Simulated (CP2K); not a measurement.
# CHFGaN (SMILES N#[C][GaH][F]) at 4 levels

We compute a comparison of 4 runs (PM3, PM6, GFN2-xTB, GFN1-xTB) of CHFGaN. 

The calculation is run with CP2K 2026.2.

3 further runs of the same task are left out: 3 that didn't finish.

## 1. The structure to begin with

CHFGaN: 5 atoms, total charge 0, spin state singlet. As SMILES, `N#[C][GaH][F]`. One bond was lengthened or shortened from a relaxed shape.

Bond lengths: N1–C2 1.152 Å, C2–Ga3 1.931 Å, Ga3–F4 1.741 Å, Ga3–H5 1.770 Å. Angles: N1–C2–Ga3 177.5°, C2–Ga3–F4 112.3°, C2–Ga3–H5 127.5°, F4–Ga3–H5 120.2°.

## 2. The energy at PM3 (run 1)

molecule.xyz reads:

```xyz
5

N      1.148155    -1.876790     1.293019
C      0.575155    -1.084290     0.683319
Ga    -0.325545     0.299410    -0.318481
F     -1.790545    -0.273090    -1.065581
H      0.179200     1.982700    -0.525600
```

molecule.inp reads:

```
&global
  project_name molecule
  run_type ENERGY
  print_level MEDIUM
&end

&force_eval
  method QS
  &dft
    &qs
      method PM3
      eps_default 1.0E-10
      &se
        &coulomb
          cutoff [angstrom] 50
          rc_range [angstrom] 0
        &end
        &exchange
          cutoff [angstrom] 50
          rc_range [angstrom] 0
        &end
      &end
    &end
    ! no periodic images
    &poisson
      periodic NONE
      poisson_solver ANALYTIC
    &end
    ! self-consistent field
    &scf
      scf_guess ATOMIC
      eps_scf 1.0E-07
      max_scf 80
      added_mos 8
      &diagonalization
        algorithm STANDARD
      &end
      &mixing
        method DIRECT_P_MIXING
        alpha 0.4
      &end
    &end
    ! extra output
    &print
      &moments
        periodic F
        reference COM
        max_moment 1
      &end
      &mo ON
        energies T
        occupation_numbers T
        ndigits 6
        &each
          qs_scf 0
        &end
        add_last NUMERIC
      &end
      &hirshfeld OFF
      &end
    &end
  &end
  ! atoms, cell and kinds
  &subsys
    ! vacuum box
    &cell
      abc 18.9 19.9 18.4
      periodic NONE
    &end
    &topology
      coord_file_name molecule.xyz
      coord_file_format XYZ
      &center_coordinates
      &end
    &end
  &end
&end
```

Command:

```console
$ OMP_NUM_THREADS=1 cp2k.psmp -i molecule.inp > molecule.out 2>&1
```

The program printed:

```text
CP2K| version string:                                       CP2K version 2026.2
[...]
 GLOBAL| Method name                                                        CP2K
[...]
 GLOBAL| Run type                                                         ENERGY
[...]
 *** WARNING in qs_environment.F:2210 :: More added MOs requested than     ***
 *** available. The full set of unoccupied MOs will be used. Use           ***
 *** 'ADDED_MOS -1' to always use all available MOs and to get rid of this ***
[...]
                             - Atoms:                                          5
[...]
                             - Spherical basis functions:                     17
[...]
 Number of electrons:                                                         20
[...]
     1 P_Mix/Diag. 0.40E+00    0.0     0.71496336       -25.7973807798 -2.58E+01
[...]
    22 DIIS/Diag.  0.44E-07    0.0     0.00000006       -29.1977422498 -6.39E-14
  *** SCF run converged in    22 steps ***
  Core-core repulsion energy [eV]:                            772.16768534629045
  Core Hamiltonian energy [eV]:                             -1328.41134399683756
  Two-electron integral energy [eV]:                         -476.53462690797716
  Electronic energy [eV]:                                   -1566.67865745082622
  Total energy [eV]:                                         -794.51097210453577
  Atomic reference energy [eV]:                               794.98735851396543
  Heat of formation [kcal/mol]:                                10.98573245151738
[...]
 SE_DIPOLE| Moment [Debye]         -0.61198278      -3.51705394       0.71225485
 SE_DIPOLE| Derivative [a.u.]       0.00000000       0.00000000       0.00000000
 ENERGY| Total FORCE_EVAL ( QS ) energy [hartree]            -29.197742249816034
[...]
```

Run time: 1.2 s. Hardware: 1 thread of Intel Xeon at 2.70GHz, shared host; peak memory 0.19 GiB.

## 3. The energy at PM6 (run 2)

gas.inp reads:

```
&GLOBAL
 PROJECT gas
 RUN_TYPE ENERGY
 PRINT_LEVEL MEDIUM
&END

&FORCE_EVAL
 METHOD QUICKSTEP
 &DFT
  &QS
   METHOD PM6
   EPS_DEFAULT 1.0E-10
   &SE
    &COULOMB
     CUTOFF [angstrom] 50
     RC_RANGE [angstrom] 0
    &END
    &EXCHANGE
     CUTOFF [angstrom] 50
     RC_RANGE [angstrom] 0
    &END
   &END
  &END
  &POISSON
   PERIODIC NONE
   POISSON_SOLVER ANALYTIC
  &END
  &SCF
   SCF_GUESS ATOMIC
   EPS_SCF 1.0E-07
   MAX_SCF 100
   ADDED_MOS 4
   &DIAGONALIZATION
    ALGORITHM STANDARD
   &END
   &MIXING
    METHOD DIRECT_P_MIXING
    ALPHA 0.4
   &END
  &END
  &PRINT
   &MOMENTS
    PERIODIC F
    REFERENCE COM
    MAX_MOMENT 1
   &END
   &MO ON
    ENERGIES T
    OCCUPATION_NUMBERS T
    NDIGITS 6
    &EACH
     QS_SCF 0
    &END
    ADD_LAST NUMERIC
   &END
   &HIRSHFELD OFF
   &END
  &END
 &END
 &SUBSYS
  &CELL
   ABC 14.9 15.9 14.4
   PERIODIC NONE
  &END
  &COORD
   N      1.148155    -1.876790     1.293019
   C      0.575155    -1.084290     0.683319
   Ga    -0.325545     0.299410    -0.318481
   F     -1.790545    -0.273090    -1.065581
   H      0.179200     1.982700    -0.525600
  &END
  &TOPOLOGY
   &CENTER_COORDINATES
   &END
  &END
 &END
&END
```

Command:

```console
$ OMP_NUM_THREADS=1 cp2k.psmp gas.inp > gas.out
```

The program printed:

```text
CP2K| version string:                                       CP2K version 2026.2
[...]
 GLOBAL| Method name                                                        CP2K
[...]
 GLOBAL| Run type                                                         ENERGY
[...]
                             - Atoms:                                          5
[...]
                             - Spherical basis functions:                     17
[...]
 Number of electrons:                                                         20
[...]
     1 P_Mix/Diag. 0.40E+00    0.0     0.69887952       -27.1080470502 -2.71E+01
[...]
    21 DIIS/Diag.  0.36E-07    0.0     0.00000008       -31.0781497920  2.13E-14
  *** SCF run converged in    21 steps ***
  Core-core repulsion energy [eV]:                            809.51712213581288
  Core Hamiltonian energy [eV]:                             -1385.38479243589290
  Two-electron integral energy [eV]:                         -539.62358648238273
  Electronic energy [eV]:                                   -1655.19658567708416
  Total energy [eV]:                                         -845.67946354127128
  Atomic reference energy [eV]:                               844.96933551396558
  Heat of formation [kcal/mol]:                               -16.37594263791713
[...]
 SE_DIPOLE| Moment [Debye]         -0.64772321      -3.79581558       0.77675871
 SE_DIPOLE| Derivative [a.u.]       0.00000000       0.00000000       0.00000000
 ENERGY| Total FORCE_EVAL ( QS ) energy [hartree]            -31.078149791985449
[...]
```

Wall time 1.2 s (1 thread of Intel Xeon at 2.70GHz, shared host); peak memory 0.19 GiB.

Run 3 isn't shown in full; the table further down has it.

## 4. The energy at GFN1-xTB (run 4)

gas.inp reads:

```
&GLOBAL
  PROJECT gas
  RUN_TYPE ENERGY
  PRINT_LEVEL MEDIUM
&END GLOBAL
&FORCE_EVAL
  METHOD QS
  &DFT
    &QS
      METHOD XTB
      EPS_DEFAULT 1.0E-10
      &XTB
        GFN_TYPE TBLITE
        &TBLITE
          METHOD GFN1
        &END TBLITE
        CHECK_ATOMIC_CHARGES F
      &END XTB
    &END QS
    &POISSON
      PERIODIC NONE
      POISSON_SOLVER ANALYTIC
    &END POISSON
    &SCF
      SCF_GUESS ATOMIC
      EPS_SCF 1.0E-06
      MAX_SCF 150
      ADDED_MOS 4
      &DIAGONALIZATION
        ALGORITHM STANDARD
      &END DIAGONALIZATION
      &MIXING
        METHOD DIRECT_P_MIXING
        ALPHA 0.4
      &END MIXING
      &SMEAR ON
        METHOD FERMI_DIRAC
        ELECTRONIC_TEMPERATURE [K] 300
      &END SMEAR
    &END SCF
    &PRINT
      &MOMENTS
        PERIODIC F
        REFERENCE COM
        MAX_MOMENT 1
      &END MOMENTS
      &MO ON
        ENERGIES T
        OCCUPATION_NUMBERS T
        NDIGITS 6
        &EACH
          QS_SCF 0
        &END EACH
        ADD_LAST NUMERIC
      &END MO
      &HIRSHFELD OFF
      &END HIRSHFELD
    &END PRINT
  &END DFT
  &SUBSYS
    &CELL
      ABC 12.9 13.9 12.4
      PERIODIC NONE
    &END CELL
    &COORD
      N      7.919350     5.020255     7.379300
      C      7.346350     5.812755     6.769600
      Ga     6.445650     7.196455     5.767800
      F      4.980650     6.623955     5.020700
      H      6.950395     8.879745     5.560681
    &END COORD
  &END SUBSYS
&END FORCE_EVAL
```

Command:

```console
$ OMP_NUM_THREADS=1 cp2k.psmp -i gas.inp -o gas.out
```

The program printed:

```text
CP2K| version string:                                       CP2K version 2026.2
[...]
 GLOBAL| Method name                                                        CP2K
[...]
 GLOBAL| Run type                                                         ENERGY
[...]
                             - Atoms:                                          5
[...]
                             - Spherical basis functions:                     23
[...]
 Number of electrons:                                                         20
[...]
  *** SCF run converged in    14 steps ***
[...]
  Fermi energy:                                                -0.30689480589553
[...]
 TB_DIPOLE| Moment [Debye]          1.15541193       1.96590153       0.11615028
 TB_DIPOLE| Derivative [a.u.]       0.00000000       0.00000000       0.00000000
[...]
 ENERGY| Total FORCE_EVAL ( QS ) energy [hartree]            -12.293567604780087
[...]
```

It took 1.5 s on 1 thread of Intel Xeon at 2.70GHz, shared host; peak memory 0.19 GiB.

## 5. All runs side by side

| run | level | iteration cap | cell | energy (Eh) | dipole moment (D) | HOMO energy (eV) | LUMO energy (eV) | wall time |
| --- | --- | --- | --- | --- | --- | --- | --- | --- |
| 1 | PM3 | 80 | (18.9, 19.9, 18.4) | -29.197742 | 3.64 | -12.38 | -3.20 | 1.2 s |
| 2 | PM6 | 100 | (14.9, 15.9, 14.4) | -31.078150 | 3.93 | -12.23 | -1.34 | 1.2 s |
| 3 | GFN2-xTB | 150 | (14.9, 15.9, 14.4) | -11.487409 | 2.01 | -12.19 | -8.48 | 1.2 s |
| 4 | GFN1-xTB | 150 | (12.9, 13.9, 12.4) | -12.293568 | 2.28 | -12.72 | -7.46 | 1.5 s |

## 6. What came out

| quantity | value |
| --- | --- |
| run 4: total energy | -12.29357 Eh |
| run 4: dipole moment (from atomic charges alone) | 2.28 D |
| run 4: HOMO energy | -12.72 eV |
| run 4: LUMO energy | -7.46 eV |
| run 4: HOMO–LUMO gap | 5.27 eV |
| run 4: dispersion energy | -2.74 kJ/mol |

What this shows: The dipole moment (its size) runs from 2.01 D (GFN2-xTB) to 3.93 D (PM6). Some of these are taken from atomic charges alone. The HOMO–LUMO gap runs from 3.71 eV (GFN2-xTB) to 10.88 eV (PM6). Force-field and semi-empirical energies have zeros of their own, so their totals don't compare. All runs together took 5.1 s, the longest 1.5 s.
